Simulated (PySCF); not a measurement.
# C6H9B: runs on many settings

Aim: see how C6H9B (`BC(=C)C(=C)C=C`) answers to the choice of functional, basis, grid and SCF options, and what happens with inputs that are wrong on purpose.

The runs use PySCF 2.14.0, with density-fitted response routines of our own; the level of theory stands in each step. All values are computed, except where a source is named. Atoms count from 0, in the outputs and in this text.

## (1) The molecule as given

16 atoms, charge 0, multiplicity 1; geometry from: GFN2-xTB.

Bonds of the start (Å): B0–C1 1.55, C1–C2 1.34, C1–C3 1.48, C3–C4 1.34, C3–C5 1.46, C5–C6 1.33, B0–H7 1.17, B0–H8 1.17, C2–H9 1.08, C2–H10 1.08, C4–H11 1.08, C4–H12 1.08, C5–H13 1.08, C6–H14 1.08, C6–H15 1.08.

## (2) Nuclear shieldings: PBE0/pcSseg-1

Job settings and geometry (Å):

```
{"job": {"kind": "nmr", "xc": "PBE0", "basis": "pcSseg-1"}, "charge": 0, "multiplicity": 1}
B     -0.678919     1.444888     1.019380
C     -0.868835     0.131178     0.213852
C     -2.061322    -0.247874    -0.260988
C      0.304000    -0.747457    -0.005173
C      0.264815    -2.054728     0.265858
C      1.521969    -0.127293    -0.510973
C      1.648685     1.161696    -0.801185
H     -1.401954     2.347521     0.841673
H      0.144302     1.508807     1.848112
H     -2.943564     0.352219    -0.110273
H     -2.201666    -1.175107    -0.797237
H      1.123582    -2.689622     0.120900
H     -0.618858    -2.525886     0.661149
H      2.358653    -0.799001    -0.658521
H      2.572535     1.576645    -1.167255
H      0.828979     1.852958    -0.670731
```

Method: GIAO PBE0/pcSseg-1 NMR shielding, non-relativistic, gas phase.

The run is started by

```bash
OMP_NUM_THREADS=1 python probes_run.py task.json out
```

The driver reads the jobs from task.json and runs them one after another.

What it wrote:

```text
coarse grid: 13184 points
cycle   1  E = -258.3704332714  dE =  7.667e-01  |g| = 3.585e-01  |ddm| = 3.618e+00
cycle   2  E = -258.3759296732  dE = -5.496e-03  |g| = 3.419e-01  |ddm| = 7.545e-01
cycle   3  E = -258.4073058695  dE = -3.138e-02  |g| = 7.339e-02  |ddm| = 4.109e-01
cycle   4  E = -258.4083557129  dE = -1.050e-03  |g| = 3.553e-02  |ddm| = 8.913e-02
cycle   5  E = -258.4086627846  dE = -3.071e-04  |g| = 7.551e-03  |ddm| = 3.393e-02
cycle   6  E = -258.4086785707  dE = -1.579e-05  |g| = 2.205e-03  |ddm| = 9.120e-03
cycle   7  E = -258.4086797459  dE = -1.175e-06  |g| = 7.780e-04  |ddm| = 2.543e-03
final grid: 126808 points
cycle   8  E = -258.4502590236  dE = -3.985e-05  |g| = 7.410e-03  |ddm| = 3.724e-02
cycle   9  E = -258.4502573482  dE =  1.675e-06  |g| = 7.834e-03  |ddm| = 1.583e-02
cycle  10  E = -258.4502740410  dE = -1.669e-05  |g| = 1.586e-03  |ddm| = 9.065e-03
cycle  11  E = -258.4502746624  dE = -6.214e-07  |g| = 2.811e-04  |ddm| = 1.462e-03
cycle  12  E = -258.4502746803  dE = -1.793e-08  |g| = 1.100e-04  |ddm| = 3.402e-04
cycle  13  E = -258.4502746836  dE = -3.253e-09  |g| = 3.968e-05  |ddm| = 1.389e-04
cycle  14  E = -258.4502746840  dE = -3.886e-10  |g| = 8.479e-06  |ddm| = 3.535e-05
converged SCF energy = -258.4502746840

GIAO shielding tensors (ppm)
atom      isotropic    diamagn.    paramagn.     s11        s22        s33       span
  0 B       27.250     193.491    -166.241    -25.162    -19.628    126.541    151.703
  1 C       22.681     258.685    -236.004    -90.432     -8.620    167.095    257.528
  2 C       39.850     254.025    -214.175    -64.033     28.268    155.316    219.349
  3 C       22.686     258.546    -235.860    -87.171     11.591    143.637    230.808
  4 C       64.375     253.093    -188.718    -23.419     67.038    149.506    172.924
  5 C       38.507     252.994    -214.487    -74.974     42.982    147.512    222.486
  6 C       65.727     257.880    -192.154    -39.700     73.960    162.921    202.621
  7 H       24.486      30.766      -6.280     18.619     26.479     28.361      9.742
  8 H       24.624      30.552      -5.927     17.980     26.305     29.587     11.607
  9 H       25.528      30.696      -5.167     23.001     25.327     28.257      5.256
 10 H       25.044      32.272      -7.228     20.689     25.395     29.047      8.358
 11 H       26.385      31.227      -4.842     24.470     25.307     29.377      4.907
 12 H       26.240      32.066      -5.826     23.564     25.261     29.896      6.332
 13 H       24.876      31.822      -6.946     22.725     23.800     28.103      5.378
 14 H       26.332      29.017      -2.685     24.693     25.156     29.146      4.454
 15 H       27.479      33.440      -5.961     25.042     26.412     30.984      5.942
```

Wall time 23 s (1 thread of Arm Neoverse V2, shared host); peak memory 0.77 GiB.

The references, computed at this level on geometries of the same kind, shield at (ppm): ¹H TMS 31.72, ¹³C TMS 186.9, ¹¹B BF3·OEt2 100.1. Their shielding less the atom's gives the shift. The references are single molecules in the gas phase. Atoms listed in one row are averaged.

| atoms | environment | σ (ppm) | δ (ppm) | δ scaled to CDCl3 |
| --- | --- | --- | --- | --- |
| C1 | fully substituted alkene carbon | 22.7 | 164.2 | 158.4 |
| C3 | fully substituted alkene carbon | 22.7 | 164.2 | 158.4 |
| C5 | alkene CH | 38.5 | 148.4 | 142.9 |
| C2 | terminal =CH2 carbon | 39.9 | 147.1 | 141.6 |
| C4 | terminal =CH2 carbon | 64.4 | 122.6 | 117.7 |
| C6 | terminal =CH2 carbon | 65.7 | 121.2 | 116.4 |
| H7, H8 | hydrogen on a boron bonded to C | 24.56 | 7.16 | – |
| H13 | hydrogen on an alkene CH | 24.88 | 6.84 | 6.56 |
| H10 | hydrogen on a terminal =CH2 carbon | 25.04 | 6.67 | 6.40 |
| H9 | hydrogen on a terminal =CH2 carbon | 25.53 | 6.19 | 5.94 |
| H12 | hydrogen on a terminal =CH2 carbon | 26.24 | 5.48 | 5.27 |
| H14 | hydrogen on a terminal =CH2 carbon | 26.33 | 5.39 | 5.18 |
| H11 | hydrogen on a terminal =CH2 carbon | 26.38 | 5.33 | 5.13 |
| H15 | hydrogen on a terminal =CH2 carbon | 27.48 | 4.24 | 4.10 |
| B0 | boron bonded to C, 2 H | 27.3 | 72.8 | – |

The scaled column applies a straight-line fit of computed shieldings to shifts measured in CDCl3 (root-mean-square error 0.16 ppm for H, 1.9 ppm for C).

The run also stored atomic charges by several schemes (e):

| atoms | Mulliken | IAO | Hirshfeld | ESP fit |
| --- | --- | --- | --- | --- |
| B0 | 0.21 | 0.01 | 0.12 | 0.24 |
| C1 | -0.44 | -0.12 | -0.06 | 0.04 |
| C2 | -0.05 | -0.24 | -0.06 | -0.41 |
| C3 | -0.24 | 0.02 | 0.01 | 0.14 |
| C4 | -0.04 | -0.32 | -0.10 | -0.51 |
| C5 | -0.10 | -0.13 | -0.04 | -0.15 |
| C6 | -0.14 | -0.30 | -0.09 | -0.42 |

Mayer bond orders: B0–C1 0.98, C1–C2 1.91, C1–C3 1.01, C3–C4 1.90, C3–C5 1.09, C5–C6 1.91.

The fields below are evaluated on a grid from the run's orbitals.

Frontier orbitals at PBE0/pcSseg-1, with the share of their density that lies nearest to each atom:

| orbital | energy (eV) | lies on |
| --- | --- | --- |
| HOMO | -6.79 | C4 28 %; C6 20 %; C3 15 % |
| LUMO | -1.91 | B0 33 %; C2 20 %; C1 8 % |

ELF in a plane through or near 5 of the atoms.

Ten even steps from ' ' (0.00) to '@' (1.00):
```
                                                        
                                                        
                                                        
                    ----::                              
                  ==%%@@##::                            
                  ::####**..    **%%==                  
            ::..      ....    ##@@@@%%::::****..        
        ::@@@@@@##    ..--::  %%@@@@%%**@@@@@@%%::      
        ++@@@@@@@@++******==  ..****..::@@@@@@@@==      
        ..##@@@@..::@@%%**==..  ++%%##++**%%%%==        
            ::**++--**++==**==++++++**++..              
            ==@@@@%%::  ::++**##**++##%%##::            
            --%%%%--    ==%%##--..--%%@@@@%%..          
                      ::++##++::    --%%%%==            
                    ..::======--..                      
                      ....::::--::                      
                              ..                        
                                                        
                                                        
                                                        
```
The map spans 11.2 Å across and 10.8 Å up, centred on the molecule. Atoms in the plane (x, y in Å): C2 (-2.0, 0.1), C6 (2.0, 0.8), H9 (-2.8, 0.8), H14 (3.0, 1.0), H15 (1.3, 1.6).

On the surface of density 0.002 e/bohr³ the electrostatic potential runs from -0.67 V near C6 to 0.87 V near B0.

## (3) Ultraviolet spectrum: PBE0/def2-SVPD

The job, as its differences from that of step 2:

```diff
@@ -1,2 +1,2 @@
-{"job": {"kind": "nmr", "xc": "PBE0", "basis": "pcSseg-1"}, "charge": 0, "multiplicity": 1}
+{"job": {"kind": "uv", "xc": "PBE0", "basis": "def2-SVPD", "nstates": 6, "ntriplets": 2}, "charge": 0, "multiplicity": 1}
 B     -0.678919     1.444888     1.019380
```

With the program's defaults for keys left out, this is: TDDFT PBE0/def2-SVPD, vertical, gas phase, core orbitals frozen in the response.

What it wrote:

```text
coarse grid: 13184 points
cycle   1  E = -258.2289688506  dE =  7.042e-01  |g| = 3.433e-01  |ddm| = 7.581e+00
cycle   2  E = -258.2329690415  dE = -4.000e-03  |g| = 3.325e-01  |ddm| = 2.217e+00
cycle   3  E = -258.2636043581  dE = -3.064e-02  |g| = 7.648e-02  |ddm| = 9.044e-01
cycle   4  E = -258.2647780523  dE = -1.174e-03  |g| = 3.722e-02  |ddm| = 1.983e-01
cycle   5  E = -258.2651228592  dE = -3.448e-04  |g| = 7.388e-03  |ddm| = 7.258e-02
cycle   6  E = -258.2651383896  dE = -1.553e-05  |g| = 2.240e-03  |ddm| = 2.194e-02
cycle   7  E = -258.2651396587  dE = -1.269e-06  |g| = 7.911e-04  |ddm| = 5.591e-03
final grid: 126808 points
cycle   8  E = -258.3063103333  dE = -4.425e-05  |g| = 7.044e-03  |ddm| = 2.497e-01
cycle   9  E = -258.3063082774  dE =  2.056e-06  |g| = 7.580e-03  |ddm| = 4.508e-02
cycle  10  E = -258.3063244898  dE = -1.621e-05  |g| = 1.544e-03  |ddm| = 1.948e-02
cycle  11  E = -258.3063250925  dE = -6.027e-07  |g| = 2.764e-04  |ddm| = 3.003e-03
cycle  12  E = -258.3063251100  dE = -1.758e-08  |g| = 1.149e-04  |ddm| = 8.522e-04
cycle  13  E = -258.3063251137  dE = -3.652e-09  |g| = 4.311e-05  |ddm| = 3.503e-04
cycle  14  E = -258.3063251142  dE = -4.754e-10  |g| = 9.518e-06  |ddm| = 1.134e-04
converged SCF energy = -258.3063251142

Static polarisability (au): isotropic 89.476, principal 65.808 92.505 110.114

Singlet excitations
state   eV       nm        f      main configurations
  1   3.8228    324.3   0.01724   H->L 0.97
  2   5.1569    240.4   0.04374   H-1->L 0.68, H-2->L 0.16
  3   5.4302    228.3   0.00657   H-2->L 0.74, H-3->L 0.11, H-1->L 0.10
  4   5.4996    225.4   0.27356   H->L+1 0.73, H-1->L+1 0.19
  5   5.8113    213.4   0.01240   H-3->L 0.76
  6   5.9950    206.8   0.08107   H-1->L+1 0.48, H->L+2 0.38, H->L+1 0.09

Triplet excitations (Tamm-Dancoff, eV): 2.9765 3.3528
```

It took 30 s on 1 thread of Arm Neoverse V2, shared host; peak memory 1 GiB.

The orbitals next to the gap, with their largest atomic shares:

| orbital | eV | atoms |
| --- | --- | --- |
| HOMO−3 | -9.41 | B0 26 %, H8 17 %, C2 10 % |
| HOMO−2 | -8.93 | B0 19 %, C1 17 %, C3 14 % |
| HOMO−1 | -8.07 | C1 28 %, C2 27 %, C6 9 % |
| HOMO | -6.81 | C4 27 %, C6 19 %, C3 18 % |
| LUMO | -1.94 | B0 34 %, C2 22 %, C1 15 % |
| LUMO+1 | -0.97 | C4 24 %, C6 23 %, C3 16 % |
| LUMO+2 | 0.37 | C1 19 %, C2 14 %, B0 13 % |

With each of the 6 states as a Gaussian band of 0.4 eV half-width at 1/e, the curve within the window shown has maxima at 324 nm (ε 700), 225 nm (ε 13,000) L/(mol cm). Beyond the last state computed it falls off for lack of states. The curve at chosen wavelengths:

```csv
nm,ε (L/mol/cm)
197,2202
204,4849
212,8703
219,12014
227,13029
234,10679
242,6554
249,3595
257,1565
264,686
272,259
279,148
287,173
294,271
302,425
309,557
317,665
324,698
332,665
339,589
347,473
354,368
362,260
369,183
377,118
384,77
```

Leading natural transition orbitals of singlet state 4: the hole lies on C2 23 %; C1, C4 about 18 % each; C3 9 %; the particle on C3, C4, C6 about 17 % each; C5 11 %; H12 8 %.

Leading natural transition orbitals of singlet state 1: the hole lies on C4 28 %; C6 21 %; C3 15 %; the particle on B0 36 %; C2 18 %; H7, H8 about 8 % each.

Further results of this job:

| property | computed |
| --- | --- |
| dipole moment (D) | 0.93 |
| polarisability (Å³) | 13.26 |
| HOMO–LUMO gap (eV) | 4.87 |
| −ε(HOMO) (eV) | 6.81 |

## (4) Spin-spin couplings: PBE0/aug-cc-pVDZ

The job, as its differences from that of step 3:

```diff
@@ -1,2 +1,2 @@
-{"job": {"kind": "uv", "xc": "PBE0", "basis": "def2-SVPD", "nstates": 6, "ntriplets": 2}, "charge": 0, "multiplicity": 1}
+{"job": {"kind": "j", "xc": "PBE0", "basis": "aug-cc-pVDZ", "scf": {"max_cycle": 50}}, "charge": -1, "multiplicity": 1}
 B     -0.678919     1.444888     1.019380
```

Method: PBE0/aug-cc-pVDZ.

What it wrote:

```text
RuntimeError: Electron number 51 and spin 0 are not consistent
Note mol.spin = 2S = Nalpha - Nbeta, not 2S+1
```

Wall time 0.02 s (1 thread of Arm Neoverse V2, shared host).

Diagnosis: Charge and multiplicity don't fit the number of electrons: an even count needs an odd multiplicity, and the reverse. Cure: mend the charge or the multiplicity.

## (5) Excited states and response: PBE0/3-21G

The job, as its differences from that of step 4:

```diff
@@ -1,2 +1,2 @@
-{"job": {"kind": "j", "xc": "PBE0", "basis": "aug-cc-pVDZ", "scf": {"max_cycle": 50}}, "charge": -1, "multiplicity": 1}
+{"job": {"kind": "uv", "xc": "PBE0", "basis": "3-21G", "nstates": 3, "ntriplets": 5, "tda": false, "scf": {"conv": 1e-07}}, "charge": 0, "multiplicity": 1}
 B     -0.678919     1.444888     1.019380
```

With the program's defaults for keys left out, this is: TDDFT PBE0/3-21G, vertical, gas phase, core orbitals frozen in the response.

What it wrote:

```text
final grid: 126808 points
cycle   1  E = -257.0413033534  dE =  6.713e-01  |g| = 2.766e-01  |ddm| = 3.902e+00
cycle   2  E = -257.0483852677  dE = -7.082e-03  |g| = 2.334e-01  |ddm| = 6.466e-01
cycle   3  E = -257.0626422155  dE = -1.426e-02  |g| = 6.660e-02  |ddm| = 3.519e-01
cycle   4  E = -257.0636392326  dE = -9.970e-04  |g| = 2.718e-02  |ddm| = 8.774e-02
cycle   5  E = -257.0638265857  dE = -1.874e-04  |g| = 5.825e-03  |ddm| = 2.980e-02
cycle   6  E = -257.0638358313  dE = -9.246e-06  |g| = 1.741e-03  |ddm| = 7.996e-03
cycle   7  E = -257.0638366468  dE = -8.154e-07  |g| = 4.642e-04  |ddm| = 2.350e-03
cycle   8  E = -257.0638367061  dE = -5.930e-08  |g| = 1.186e-04  |ddm| = 5.678e-04
converged SCF energy = -257.0638367061

Static polarisability (au): isotropic 70.538, principal 40.273 77.268 94.072

Singlet excitations
state   eV       nm        f      main configurations
  1   3.8701    320.4   0.01730   H->L 0.97
  2   5.3393    232.2   0.05028   H-1->L 0.64, H-2->L 0.21
  3   5.5762    222.3   0.01526   H-2->L 0.70, H-1->L 0.14, H-3->L 0.12

Triplet excitations (Tamm-Dancoff, eV): 3.0468 3.4440 4.1404 4.9883 5.1257
```

Run time: 5.6 s. Hardware: 1 thread of Arm Neoverse V2, shared host; peak memory 0.55 GiB.

This run: HOMO -6.59 eV, LUMO -1.68 eV; lowest singlet 3.87 eV.

(Continued in part 2 of 2.)
